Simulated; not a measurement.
# GaFe4: a trial structure relaxed, part 3 of 3

The task: take a trial cell of GaFe4 to zero force and stress.

DFT PBE, scalar-relativistic, plane waves, PAW. The steps go on from the part before.

**5. Variant: occupations.method fermi_dirac, occupations.width 0.001**

Contents of input.yaml:

```yaml
crystal:
  lattice:
    - [-2.6993368773, 2.6993368773, 2.6993368773]
    - [2.6993368773, -2.6993368773, 2.6993368773]
    - [2.6993368773, 2.6993368773, -2.6993368773]
  atoms:
    - { symbol: Ga, position: [0.0, 0.0, 0.0] }
    - { symbol: Fe, position: [0.0, 0.5, 0.0], spin: 2.86 }
    - { symbol: Fe, position: [0.5, 0.0, 0.0], spin: 2.86 }
    - { symbol: Fe, position: [0.0, 0.0, 0.5], spin: 2.86 }
    - { symbol: Fe, position: [0.5, 0.5, 0.5], spin: 2.86 }
basis:
  ecutwfc: 420
kpoints:
  mp_grid: { grid: [10, 10, 10] }
hamiltonian:
  xc: pbe
scf:
  occupations: { method: fermi_dirac, width: 0.001 }
output:
  forces: true
  eigenvalues: true
  stress: true
magnetization:
  spin_polarized: true
```

On the command line:

```sh
dft run input.yaml --threads 4 --pin off --max-ram 8192MiB --backend cpu --events-out ev --progress --plain --runs-dir out
```

What it wrote:

```text
Warning: RAYON_NUM_THREADS=4 ignored (pool sized by the plan → 4); use --threads N
Engine: dft, x86_64-unknown-linux-gnu
Pseudopotentials: kind: paw
Pseudopotential: Ga, paw, valence charge 13, recommended cutoff 420 eV (normal), Ga.paw
Pseudopotential: Fe, paw, valence charge 16, recommended cutoff 420 eV (normal), Fe.paw
Functional definition: PBE
  parameter kappa = 0.804
  parameter beta = 0.06672455060314922
  exchange = pbe_x(kappa = kappa, mu = beta*pi^2/3)
  correlation = pbe_c(beta = beta)
Crystal: 5 atoms, lattice volume = 78.674 Å³
Basis set: ecut = 420 eV, 1505 PW (Γ), exchange–correlation on 64×64×64 points (8 copies of the dense FFT grid, shifted against one another)
Bands: 54, of which v1, the nominal top of the filled ones, is band 39 counted from 1 (38 counted from 0)
Symmetry: 48 space group operations
Space group: Im-3m (ITA 229), of the structure as read, at distance tolerance 4.3e-5 Å
Magnetic group: BNS 229.140 (UNI 1642), of the structure as read, at distance tolerance 4.3e-5 Å
k-points: 47 of 1000
Non-local potential: Ga, projectors of the file, l = 0: 2, l = 1: 2, l = 2: 3, l = 3: 1
Non-local potential: Fe, projectors of the file, l = 0: 3, l = 1: 2, l = 2: 3, l = 3: 1
PAW form: soft (Blöchl's): semilocal exchange-correlation on the pseudo side does not see the compensation charge
PAW one-centre angular grid: Ga, 590 points (default); XC on 64 Gauss nodes
PAW one-centre angular grid: Fe, 590 points (default); XC on 64 Gauss nodes
Initial density: superposition of atomic densities (chi_scale 0.1, normalization cell)
Starting moments: Σ|m| = 11.44 μB on 4 of 5 sites
Initial wavefunctions: pseudopotential atomic-orbital guess
Functional: x = pbe(κ = 0.804, μ = 0.2195149727645171), c = pbe(β = 0.06672455060314922)
iter 1 solved again at ethr=2.21e-3 eV; its pass at ethr=3.10e-3 eV (dr2=1.70e0 eV) is discarded
SCF iter   1: F=—  HF=-21699.337334 eV  |F-HF|=—  |Δ(HF+E_count)|=         —  Δρ=5.54e-2 (↑1.83e-2 ↓5.54e-2)  dr2=1.72e0  dr2_m=6.87e-1  M=11.302 μB ∫|m|=11.636 μB  β_m=0.30  ethr=2.21e-3  ⟨swp⟩=1.0  Hψ=22928  notcnv=0
Mixer restart at iter 1: flushing history
preconditioner: auto → Resta (q_TF=auto, 2.719 Å⁻¹)  ε∞=9.4  [insulator: Δε(μ)=0.006 eV  Ē_g=9.694 eV  σ=0.001 eV  W_gap=0.60  n_scr=18 (ndim 8)  ℏωp=28.1 eV  f_vac=0.000  D(μ)=11.52/eV (n_scr^D=176)  ε∞_Penn≈9.4]
spin=Collinear: Resta preconditioning applied to the charge; magnetization (m = ρ↑ − ρ↓) channel mixes plain (no charge-response kernel on spin).
SCF iter   2: F=—  HF=-21699.273978 eV  |F-HF|=—  |Δ(HF+E_count)|=   6.34e-2  Δρ=3.30e-2 (↑1.88e-2 ↓3.30e-2)  dr2=5.03e-1  dr2_m=3.74e-1  M=11.146 μB ∫|m|=11.544 μB  β_m=0.50  ethr=2.21e-3  ⟨swp⟩=2.1  Hψ=6798  notcnv=0
SCF iter   3: F=—  HF=-21700.497468 eV  |F-HF|=—  |Δ(HF+E_count)|=    1.22e0  Δρ=1.42e-2 (↑6.10e-3 ↓1.42e-2)  dr2=1.48e-1  dr2_m=4.39e-2  M=10.827 μB ∫|m|=11.347 μB  β_m=0.61  ethr=6.53e-4  ⟨swp⟩=3.0  Hψ=9521  notcnv=0  defer=473
SCF iter   4: F=—  HF=-21700.903293 eV  |F-HF|=—  |Δ(HF+E_count)|=         —  Δρ=9.71e-3 (↑3.61e-3 ↓9.71e-3)  dr2=1.22e-1  dr2_m=1.21e-2  M=10.586 μB ∫|m|=11.209 μB  β_m=0.61  ethr=1.92e-4  ⟨swp⟩=2.4  Hψ=7777  notcnv=0  defer=518
Mixer restart at iter 4: flushing history
SCF iter   5: F=—  HF=-21700.948148 eV  |F-HF|=—  |Δ(HF+E_count)|=   4.49e-2  Δρ=3.97e-3 (↑3.97e-3 ↓3.54e-3)  dr2=1.87e-2  dr2_m=4.08e-3  M=10.586 μB ∫|m|=11.209 μB  β_m=0.70  ethr=1.59e-4  ⟨swp⟩=2.5  Hψ=7743  notcnv=0  defer=518
SCF iter   6: F=—  HF=-21700.946545 eV  |F-HF|=—  |Δ(HF+E_count)|=   1.60e-3  Δρ=3.00e-3 (↑1.92e-3 ↓3.00e-3)  dr2=2.09e-2  dr2_m=3.84e-4  M=10.562 μB ∫|m|=11.203 μB  β_m=0.69  ethr=2.43e-5  ⟨swp⟩=3.2  Hψ=10471  notcnv=0  defer=530
SCF iter   7: F=—  HF=-21700.943645 eV  |F-HF|=—  |Δ(HF+E_count)|=   2.90e-3  Δρ=1.03e-3 (↑9.40e-4 ↓1.03e-3)  dr2=1.62e-3  dr2_m=4.03e-5  M=10.562 μB ∫|m|=11.205 μB  β_m=0.85  ethr=2.43e-5  ⟨swp⟩=2.5  Hψ=7889  notcnv=0  defer=530
SCF iter   8: F=—  HF=-21700.944520 eV  |F-HF|=—  |Δ(HF+E_count)|=   8.75e-4  Δρ=2.44e-4 (↑1.91e-4 ↓2.44e-4)  dr2=8.89e-5  dr2_m=2.18e-6  M=10.562 μB ∫|m|=11.207 μB  β_m=0.80  ethr=2.10e-6  ⟨swp⟩=2.8  Hψ=8612  notcnv=0  defer=530
SCF iter   9: F=—  HF=-21700.944502 eV  |F-HF|=—  |Δ(HF+E_count)|=   1.75e-5  Δρ=1.85e-4 (↑1.85e-4 ↓1.25e-4)  dr2=4.84e-5  dr2_m=1.42e-6  M=10.562 μB ∫|m|=11.208 μB  β_m=0.69  ethr=1.16e-7  ⟨swp⟩=3.0  Hψ=10830  notcnv=0  defer=530
SCF iter  10: F=—  HF=-21700.944494 eV  |F-HF|=—  |Δ(HF+E_count)|=   7.95e-6  Δρ=1.13e-4 (↑1.13e-4 ↓6.63e-5)  dr2=1.82e-5  dr2_m=5.36e-7  M=10.562 μB ∫|m|=11.208 μB  β_m=0.84  ethr=6.29e-8  ⟨swp⟩=2.0  Hψ=8124  notcnv=0  defer=530
SCF iter  11: F=—  HF=-21700.944494 eV  |F-HF|=—  |Δ(HF+E_count)|=   7.51e-7  Δρ=8.77e-6 (↑8.77e-6 ↓8.22e-6)  dr2=1.94e-7  dr2_m=5.15e-9  M=10.562 μB ∫|m|=11.208 μB  β_m=0.92  ethr=2.37e-8  ⟨swp⟩=2.0  Hψ=7341  notcnv=0  defer=530
SCF iter  12: F=—  HF=-21700.944494 eV  |F-HF|=—  |Δ(HF+E_count)|=   1.00e-7  Δρ=2.75e-6 (↑2.75e-6 ↓2.49e-6)  dr2=1.12e-8  dr2_m=1.55e-9  M=10.562 μB ∫|m|=11.208 μB  β_m=0.96  ethr=2.52e-10  ⟨swp⟩=2.1  Hψ=7337  notcnv=0  defer=530
SCF iter  13: F=-21700.944494 eV  HF=-21700.944494 eV  |F-HF|=1.53e-10  |Δ(HF+E_count)|=   8.61e-9  Δρ=4.63e-7 (↑4.63e-7 ↓4.58e-7)  dr2=5.17e-10  dr2_m=8.39e-12  M=10.562 μB ∫|m|=11.208 μB  ethr=1.46e-11  ⟨swp⟩=7.6  Hψ=20310  notcnv=0
SCF 1 converged in 13 iterations: F = -21700.944494 eV  dr2 = 5.17e-10
SCF converged after 13 iterations
Magnetization: 10.5620 μB (43.7810 up, 33.2190 down)
Absolute magnetization: 11.2020 μB (∫|ρ↑−ρ↓|, with the PAW one-centre terms)
Spin contamination: 0.2476 ħ² per cell (⟨S²⟩ above its minimum at these occupations)
Per-site moments (μB) at R_I (Å): [(-0.08199313889063281, 0.9642989025095078), (2.614453020257298, 0.9642989025095078), (2.6144530202573035, 0.9642989025095078), (2.614453020257301, 0.9642989025095078), (2.6144530202573018, 0.9642989025095078)]
Free energy (F): -21700.944494 eV
Harris-Foulkes:  -21700.944494 eV  (|F-HF|=1.53e-10)
Internal energy: -21700.944448 eV  (E = F + TS)
E sigma→0 (E₀):  -21700.944471 eV
Entropy (-TS):   -0.000046 eV (-0.009 meV/atom)
Fermi energy:    12.358578 eV
--- Per-component energies (eV) ---
  E_band       = -1249.873848
  E_kinetic    = 1504.896744
  E_local      = -12336.664848  (includes V_loc(G=0)·N_el)
  E_nonlocal   = 1315.490757
  E_hartree    = 5269.218526
  E_xc         = -534.205963
  E_vxc        = -656.155176  (∫ρ·V_xc dr)
  E_paw        = -7460.224165  (= ΣΔE_a)
  E_vpaw       = -1615.879179  (= ΣTr[D̂ρ^β])
  E_aug_tail   = 0.003474  (compensation charges beyond the density's cutoff)
  E_ewald      = -9459.458974
  E_smearing   = -0.000046  (= −TS)
  E_closure    = -0.000000  (closes the sum)
  Σ components = -21700.944494   (vs F -21700.944494, Δ=0.00e0)
--- Forces (eV/Å), atoms counted from 1 ---
  atom   1  Ga    -0.00000000     0.00000000     0.00000000
  atom   2  Fe     0.00000000    -0.00000000    -0.00000000
  atom   3  Fe     0.00000000    -0.00000000     0.00000000
  atom   4  Fe     0.00000000    -0.00000000     0.00000000
  atom   5  Fe     0.00000000     0.00000000     0.00000000
  max |Σ_I F_I| component: 1.64e-28 eV/Å
--- Stress (GPa, compression-positive) ---
        0.061060      -0.000000       0.000000
       -0.000000       0.061060      -0.000000
        0.000000       0.000000       0.061060
  P = ⅓ Tr σ = 0.0611 GPa (0.611 kbar)
--- Band table (eV; the first three rows and the last of 94) ---
  k-point 0 ↑: bands = ["-76.1010", "-76.0808", "-76.0808", "-76.0808", "-42.2020", "-42.2020", "-42.2020", "-42.1884", "-42.1884", "-42.1884", "-42.0971", "-42.0971", "-42.0971", "-42.0919", "-42.0919", "-42.0604", "-2.2256", "-2.2256", "-2.2256", "-2.0804", "-2.0804", "2.9052", "7.7764", "8.4044", "8.4044", "9.0634", "9.0634", "9.4565", "9.4565", "9.4565", "10.2043", "10.2043", "10.2043", "10.2366", "10.2366", "10.2366", "10.7459", "10.7459", "10.7459", "11.7645", "11.7645", "11.7645", "12.0379", "12.0379", "12.0379", "15.7053", "15.7053", "15.7053", "17.1627", "18.5865", "18.5865", "18.5865", "20.4281", "20.4281"]
  k-point 1 ↑: bands = ["-76.1005", "-76.0813", "-76.0808", "-76.0808", "-42.2010", "-42.2010", "-42.1993", "-42.1873", "-42.1872", "-42.1856", "-42.0996", "-42.0994", "-42.0966", "-42.0946", "-42.0931", "-42.0624", "-2.2250", "-2.2219", "-2.2184", "-2.0792", "-2.0790", "2.9955", "7.8227", "8.4199", "8.4373", "9.0818", "9.0943", "9.3809", "9.4303", "9.4965", "10.1005", "10.1122", "10.1304", "10.1887", "10.2204", "10.2381", "10.6868", "10.7055", "10.7321", "11.4221", "11.5028", "11.6854", "11.9039", "12.3861", "12.4406", "15.2316", "15.5436", "15.7850", "17.4258", "18.7958", "19.0093", "19.0643", "20.6496", "20.8739"]
  k-point 2 ↑: bands = ["-76.0991", "-76.0827", "-76.0808", "-76.0808", "-42.1991", "-42.1989", "-42.1914", "-42.1832", "-42.1827", "-42.1776", "-42.1066", "-42.1060", "-42.1023", "-42.0971", "-42.0952", "-42.0679", "-2.2233", "-2.2121", "-2.1991", "-2.0760", "-2.0753", "3.2569", "7.9287", "8.4634", "8.5023", "9.1047", "9.1652", "9.1883", "9.2508", "9.6132", "9.8554", "9.9440", "9.9593", "10.1229", "10.2325", "10.2719", "10.5424", "10.6278", "10.6922", "11.0017", "11.2655", "11.4689", "11.5394", "12.7855", "12.9294", "14.5345", "15.2504", "16.0542", "18.0379", "19.4320", "19.7609", "20.0554", "21.2824", "22.2750"]
  k-point 46 ↓: bands = ["-73.0350", "-73.0350", "-73.0350", "-73.0128", "-39.3827", "-39.2922", "-39.2922", "-39.2922", "-39.1496", "-39.1496", "-39.0767", "-39.0767", "-39.0767", "-39.0191", "-39.0191", "-39.0191", "-2.1516", "-2.1516", "-2.1516", "-2.0931", "-2.0931", "5.6588", "8.0238", "8.0238", "8.0238", "11.0557", "11.0557", "11.0557", "11.1464", "11.1464", "11.1464", "11.4591", "11.4591", "12.7998", "12.7998", "12.7998", "13.2742", "13.2742", "13.2742", "13.5665", "14.0249", "14.0249", "14.2289", "14.2289", "15.2109", "15.2109", "15.2109", "19.8768", "19.8768", "19.8768", "21.5586", "23.3754", "23.3754", "23.3754"]
```

Run time: 15 s. Hardware: 4 threads of Intel Xeon at 2.70GHz, shared host; peak memory 0.7 GiB.

```
    run     ending       energy change  pressure (GPa)  gap (eV)  abs. moment (μB)  force (eV/Å)  cycles  time
 step 4  converged                   0             0.0      0.00             11.20          0.00       -  24 s
variant  converged  0.0 meV/atom (σ→0)             0.1      0.00             11.20          0.00      13  15 s
```

Changing the smearing leaves the energy as it was (0.0 meV/atom).

**6. Outcome**

What follows sums up all 3 parts. Changes of volume or cell count from the first structure of part 1.

```
                              quantity                                                                      value
symmetry at the end (tolerance 0.05 Å)                                                space group Im-3m (No. 229)
                     conventional cell  a = 5.399 Å, b = 5.399 Å, c = 5.399 Å, α = 90.00°, β = 90.00°, γ = 90.00°
                                volume                                                              15.73 Å³/atom
              energy over the elements                                                              +0.80 eV/atom
                       gap on the mesh                                                               none (metal)
                          total moment                                                              10.55 μB/cell
```

What this shows: The symmetry goes from space group Immm (No. 71) to space group Im-3m (No. 229), and the volume per atom grows by 25.1 % from the first guess. With a positive formation energy it can't be a ground state. No finished test with a distortion of lower symmetry is shown, so the end may be a saddle point. Other magnetic orders were not searched.
